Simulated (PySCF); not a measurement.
# C3H7BO2: a tour of settings

Which settings matter for C3H7BO2 (`C=CCB(O)O`)?

Programs: PySCF 2.14.0, with density-fitted response routines of our own. Each step states its level of theory. These are calculated values for one molecule, in the gas phase or a continuum, unless marked as measured. Atoms count from 0, in the outputs and in this text.

## (1) Starting geometry

13 atoms, charge 0, multiplicity 1; geometry from: GFN2-xTB.

Bonds of the start (Å): C0–C1 1.32, C1–C2 1.50, C2–B3 1.60, B3–O4 1.35, B3–O5 1.35, C0–H6 1.08, C0–H7 1.08, C1–H8 1.08, C2–H9 1.09, C2–H10 1.09, O4–H11 0.96, O5–H12 0.96.

## (2) NMR shieldings: PBE0/pcSseg-1 in water

The job: settings as JSON, then the geometry in Å.

```
{"job": {"kind": "nmr", "xc": "PBE0", "basis": "pcSseg-1", "solvent": "water", "pop": true, "scf": {"conv": 1e-07, "aux": "def2-universal-jkfit"}}, "charge": 0, "multiplicity": 1}
C      2.256107     0.041565    -0.166746
C      1.121001     0.636469     0.149557
C     -0.005272    -0.017089     0.887803
B     -1.271456    -0.200738    -0.077444
O     -1.976843     0.899492    -0.432581
O     -1.567679    -1.449830    -0.505641
H      2.453317    -0.981524     0.108718
H      3.035619     0.548752    -0.709881
H      0.939571     1.661729    -0.144525
H     -0.281257     0.618461     1.730876
H      0.320800    -0.982133     1.272559
H     -2.718597     0.778379    -1.026917
H     -2.309699    -1.553046    -1.103505
```

Method: GIAO PBE0/pcSseg-1 NMR shielding, non-relativistic, IEF-PCM water.

Command:

```sh
$ OMP_NUM_THREADS=1 python probes_run.py task.json out
```

One launch serves the whole session: the jobs run in the order shown.

Log:

```text
final grid: 104856 points
cycle   1  E = -293.4236363528  dE =  7.390e-01  |g| = 8.699e-01  |ddm| = 3.073e+00
cycle   2  E = -293.3396601526  dE =  8.398e-02  |g| = 1.127e+00  |ddm| = 1.215e+00
cycle   3  E = -293.5620388133  dE = -2.224e-01  |g| = 7.600e-02  |ddm| = 6.980e-01
cycle   4  E = -293.5631884143  dE = -1.150e-03  |g| = 2.522e-02  |ddm| = 6.975e-02
cycle   5  E = -293.5633395868  dE = -1.512e-04  |g| = 6.407e-03  |ddm| = 2.179e-02
cycle   6  E = -293.5633474600  dE = -7.873e-06  |g| = 2.798e-03  |ddm| = 5.858e-03
cycle   7  E = -293.5633493558  dE = -1.896e-06  |g| = 4.446e-04  |ddm| = 2.039e-03
cycle   8  E = -293.5633494004  dE = -4.466e-08  |g| = 1.126e-04  |ddm| = 4.058e-04
converged SCF energy = -293.5633494004

GIAO shielding tensors (ppm)
atom      isotropic    diamagn.    paramagn.     s11        s22        s33       span
  0 C       69.143     254.740    -185.598    -40.604     91.433    156.600    197.204
  1 C       39.686     257.062    -217.376    -82.975     41.448    160.586    243.560
  2 C      158.962     251.935     -92.973    142.338    159.425    175.122     32.784
  3 B       73.567     194.094    -120.527     63.606     65.540     91.554     27.949
  4 O      220.001     388.844    -168.844    125.229    261.150    273.622    148.393
  5 O      217.358     388.211    -170.853    125.352    262.070    264.653    139.301
  6 H       26.349      31.657      -5.308     23.294     25.625     30.127      6.833
  7 H       26.533      29.644      -3.111     23.636     25.441     30.521      6.884
  8 H       25.290      32.071      -6.781     23.132     24.167     28.571      5.438
  9 H       29.840      30.476      -0.636     27.044     27.697     34.779      7.735
 10 H       30.039      32.558      -2.520     27.238     29.441     33.437      6.198
 11 H       27.019      30.011      -2.992     20.988     22.195     37.875     16.888
 12 H       27.027      29.894      -2.867     20.905     22.239     37.936     17.031
```

Wall time 11 s (1 thread of Arm Neoverse V1, shared host); peak memory 0.75 GiB.

The references, computed at this level on geometries of the same kind, shield at (ppm): 1H TMS 31.69, 13C TMS 187.9, 17O H2O 344.3, 11B BF3·OEt2 100.8. Their shielding less the atom's gives the shift. The references are single molecules in the same continuum, so shifts against H2O, NH3, PH3, H3PO4 or CFCl3 are not on the usual liquid scales and can be off by tens of ppm. Atoms listed in one row are averaged.

```tsv
atoms	environment	σ (ppm)	δ (ppm)
C1	alkene CH	39.7	148.2
C0	terminal =CH2 carbon	69.1	118.7
C2	allylic sp3 CH2 bonded to B	159.0	28.9
H8	hydrogen on an alkene CH	25.29	6.40
H6	hydrogen on a terminal =CH2 carbon	26.35	5.34
H7	hydrogen on a terminal =CH2 carbon	26.53	5.16
H11, H12	hydrogen on an oxygen bonded to B	27.02	4.67
H9, H10	hydrogen on an allylic sp3 CH2 bonded to B	29.94	1.75
B3	boron bonded to C, 2 O	73.6	27.2
O4, O5	oxygen bonded to B, H	218.7	125.7
```

The run also stored atomic charges by several schemes (e):

```tsv
atoms	Mulliken	IAO	Hirshfeld	ESP fit
C0	-0.19	-0.36	-0.13	-0.63
C1	-0.29	-0.11	-0.04	0.04
C2	-0.36	-0.44	-0.15	-0.36
B3	0.55	0.52	0.25	0.72
O4, O5	-0.44	-0.57	-0.27	-0.75
```

Mayer bond orders: C0–C1 1.98, C1–C2 1.05, C2–B3 0.90, B3–O4 1.25, B3–O5 1.26.

## (3) Spin-spin couplings: CAM-B3LYP/aug-pcSseg-1

The job, as its differences from that of step 2:

```diff
@@ -1,2 +1,2 @@
-{"job": {"kind": "nmr", "xc": "PBE0", "basis": "pcSseg-1", "solvent": "water", "pop": true, "scf": {"conv": 1e-07, "aux": "def2-universal-jkfit"}}, "charge": 0, "multiplicity": 1}
+{"job": {"kind": "j", "xc": "CAM-B3LYP", "basis": "aug-pcSseg-1"}, "charge": 0, "multiplicity": 1}
 C      2.256107     0.041565    -0.166746
```

With the program's defaults for keys left out, this is: CAM-B3LYP/aug-pcSseg-1 indirect spin-spin coupling, non-relativistic, gas phase.

Log:

```text
coarse grid: 10856 points
cycle   1  E = -293.5634800174  dE =  8.781e-01  |g| = 8.936e-01  |ddm| = 5.334e+00
cycle   2  E = -293.5226657020  dE =  4.081e-02  |g| = 1.065e+00  |ddm| = 2.832e+00
cycle   3  E = -293.7122615760  dE = -1.896e-01  |g| = 6.038e-02  |ddm| = 1.449e+00
cycle   4  E = -293.7129595146  dE = -6.979e-04  |g| = 2.574e-02  |ddm| = 1.286e-01
cycle   5  E = -293.7131225551  dE = -1.630e-04  |g| = 5.048e-03  |ddm| = 4.364e-02
cycle   6  E = -293.7131287571  dE = -6.202e-06  |g| = 1.562e-03  |ddm| = 1.043e-02
final grid: 104856 points
cycle   7  E = -293.7785719782  dE = -3.580e-05  |g| = 4.300e-03  |ddm| = 8.250e-02
cycle   8  E = -293.7785719652  dE =  1.303e-08  |g| = 4.482e-03  |ddm| = 1.325e-02
cycle   9  E = -293.7785763764  dE = -4.411e-06  |g| = 5.866e-04  |ddm| = 6.038e-03
cycle  10  E = -293.7785764404  dE = -6.401e-08  |g| = 2.044e-04  |ddm| = 9.090e-04
cycle  11  E = -293.7785764495  dE = -9.049e-09  |g| = 4.390e-05  |ddm| = 3.420e-04
cycle  12  E = -293.7785764498  dE = -3.513e-10  |g| = 1.536e-05  |ddm| = 6.716e-05
converged SCF energy = -293.7785764498

Indirect spin-spin couplings (Hz)
  i      j    bonds     total        FC       PSO       DSO        SD
  0 C    1 C    1    106.741   116.508    -9.909     0.142         -
  0 C    2 C    2     -2.018    -1.540    -0.432    -0.046         -
  0 C    3 B    3      5.455     5.205     0.070    -0.020     0.200
  0 C    5 O    4     -0.333    -0.325    -0.018     0.010         -
  0 C    6 H    1    157.654   156.402     0.645     0.607         -
  0 C    7 H    1    166.547   165.275     0.707     0.565         -
  0 C    8 H    2     -2.333    -0.595    -1.188    -0.550         -
  0 C    9 H    3      8.815     8.983     0.257    -0.424         -
  0 C   10 H    3      6.018     6.409    -0.412     0.022         -
  0 C   12 H    5      0.245     0.286     0.254    -0.296         -
  1 C    2 C    1     56.644    57.820    -1.388     0.211         -
  1 C    3 B    2     -4.568    -4.351    -0.119     0.096    -0.195
  1 C    4 O    3     -0.019    -0.042     0.032    -0.009         -
  1 C    5 O    3     -0.317    -0.254    -0.074     0.010         -
  1 C    6 H    2     -4.995    -3.036    -1.438    -0.521         -
  1 C    7 H    2     -4.588    -2.719    -1.320    -0.549         -
  1 C    8 H    1    163.611   162.565     0.209     0.837         -
  1 C    9 H    2    -10.618   -10.519    -0.012    -0.087         -
  1 C   10 H    2     -4.948    -4.571    -0.252    -0.124         -
  1 C   11 H    4     -0.479    -0.436     0.340    -0.383         -
  1 C   12 H    4     -0.198    -0.167     0.335    -0.366         -
  2 C    3 B    1     86.255    86.759    -1.301     0.340     0.456
  2 C    4 O    2    -10.870   -11.144     0.280    -0.005         -
  2 C    5 O    2    -12.365   -12.607     0.248    -0.006         -
  2 C    6 H    3      6.063     6.233    -0.170     0.001         -
  2 C    7 H    3      9.742     9.900     0.321    -0.480         -
  2 C    8 H    2      4.366     4.550     0.030    -0.215         -
  2 C    9 H    1    143.107   140.726     1.523     0.858         -
  2 C   10 H    1    139.316   137.138     1.296     0.882         -
  2 C   11 H    3      4.936     5.088     0.486    -0.639         -
  2 C   12 H    3      5.649     5.795     0.490    -0.636         -
  3 B    4 O    1    -16.132   -20.888     5.054    -0.143    -0.154
  3 B    5 O    1    -15.938   -20.749     5.114    -0.142    -0.161
  3 B    6 H    4     -1.704    -1.699     0.045    -0.040    -0.010
  3 B    7 H    4     -1.572    -1.542     0.225    -0.240    -0.015
  3 B    8 H    3      1.378     1.420    -0.162     0.143    -0.022
  3 B    9 H    2     -7.627    -7.691    -0.177     0.116     0.124
  3 B   10 H    2     -5.489    -5.366    -0.275     0.095     0.057
  3 B   11 H    2      0.398     1.668    -0.139    -1.034    -0.097
  3 B   12 H    2      0.632     1.914    -0.140    -1.044    -0.098
  4 O    6 H    5     -0.173    -0.185    -0.104     0.116         -
  4 O    7 H    5     -0.159    -0.168    -0.087     0.095         -
  4 O    9 H    3     -0.599    -0.603     0.026    -0.022         -
  4 O   10 H    3     -4.685    -4.785    -0.126     0.226         -
  4 O   11 H    1    -93.844   -81.101   -12.384    -0.359         -
  4 O   12 H    3     -1.066    -1.872     0.724     0.082         -
  5 O    9 H    3     -2.486    -2.555    -0.116     0.185         -
  5 O   10 H    3     -1.760    -1.767     0.085    -0.077         -
  5 O   11 H    3     -1.040    -1.847     0.725     0.082         -
  5 O   12 H    1    -93.043   -80.333   -12.354    -0.356         -
  6 H    7 H    2     -1.538    -1.402     3.428    -3.563         -
  6 H    8 H    3     13.659    14.509     2.479    -3.329         -
  6 H    9 H    4     -2.766    -2.553     1.101    -1.314         -
  6 H   10 H    4     -0.271    -0.435    -1.432     1.596         -
  6 H   11 H    6     -0.156     0.010     1.018    -1.184         -
  6 H   12 H    6     -0.246    -0.108     0.896    -1.033         -
  7 H    8 H    3      8.586     8.982     0.308    -0.704         -
  7 H    9 H    4     -2.675    -2.436     1.426    -1.665         -
  7 H   10 H    4     -0.327    -0.010     1.358    -1.675         -
  7 H   11 H    6     -0.158    -0.012     0.912    -1.059         -
  7 H   12 H    6     -0.250    -0.095     0.946    -1.101         -
  8 H    9 H    3      4.292     4.319     0.262    -0.290         -
  8 H   10 H    3      9.169     9.594     2.401    -2.827         -
  8 H   11 H    5     -0.179    -0.015     1.188    -1.351         -
  9 H   10 H    2    -11.079   -11.099     2.214    -2.194         -
  9 H   11 H    4     -0.430    -0.134     2.038    -2.334         -
  9 H   12 H    4      0.384     0.707     1.900    -2.224         -
 10 H   11 H    4      1.587     1.926     1.920    -2.259         -
 10 H   12 H    4      0.363     0.656     2.133    -2.426         -
```

Run time: 38 s. Hardware: 1 thread of Arm Neoverse V1, shared host; peak memory 1 GiB.

This basis has no tight s functions, so the Fermi-contact terms are rough.

Couplings of 1 Hz or more over one to four bonds, nine at most for each number, with means over like pairs (isotopes 11B, 13C, 1H, 17O):

```tsv
pair	bonds	J (Hz)	Fermi contact (Hz)	dihedral (°)
C0–H7	1	166.5	165.3	–
C1–H8	1	163.6	162.6	–
C0–H6	1	157.7	156.4	–
C2–H9	1	141.2	138.9	–
C0–C1	1	106.7	116.5	–
O4–H11	1	-93.4	-80.7	–
C2–B3	1	86.3	86.8	–
C1–C2	1	56.6	57.8	–
B3–O4	1	-16.0	-20.8	–
C2–O4	2	-11.6	-11.9	–
H9–H10	2	-11.1	-11.1	–
C1–H9	2	-7.8	-7.5	–
B3–H9	2	-6.6	-6.5	–
C1–H6	2	-5.0	-3.0	–
C1–H7	2	-4.6	-2.7	–
C1–B3	2	-4.6	-4.4	–
C2–H8	2	4.4	4.5	–
C0–H8	2	-2.3	-0.6	–
H6–H8	3	13.7	14.5	-179
C2–H7	3	9.7	9.9	179
H7–H8	3	8.6	9.0	1
C0–H9	3	7.4	7.7	–
H8–H9	3	6.7	7.0	–
C2–H6	3	6.1	6.2	-1
C0–B3	3	5.5	5.2	-112
C2–H11	3	5.3	5.4	179
O4–H9	3	-2.4	-2.4	–
B3–H6	4	-1.7	-1.7	–
B3–H7	4	-1.6	-1.5	–
H6–H9	4	-1.5	-1.5	–
H7–H9	4	-1.5	-1.2	–
```

Means hide unlike values in this fixed geometry: C1–H9 from -10.6 to -4.9 Hz; H8–H9 from 4.3 to 9.2 Hz; O4–H9 from -4.7 to -0.6 Hz. They hold only if the pairs exchange fast.

The spin-dipole term was solved for some atoms only; pairs without it lack that part.

The response was solved for the nuclei of B, C, H alone, so couplings that need other nuclei can be missing.

Quadrupole couplings from the field gradients of the same density:

```tsv
atom	isotope	eQq/h (MHz)	η
O4	17O	-8.619	0.12
O5	17O	-8.574	0.10
B3	11B	3.579	0.49
```

Joined with the shifts from before (PBE0/pcSseg-1, unscaled), the couplings predict the line list below for 600 MHz. Couplings to quadrupolar nuclei are left out.

1H NMR δ 6.40 (ddt, J = 13.7, 8.6, 6.7 Hz, 1H), 5.34 (dq, J = 13.7, 1.5 Hz, 1H), 5.16 (dq, J = 8.6, 1.5 Hz, 1H), 4.67 (br s, 2H), 1.75 (dt, J = 6.7, 1.5 Hz, 2H). The letters are first-order; like nuclei with unlike couplings give more lines.

(Part 1 of 2 ends here.)
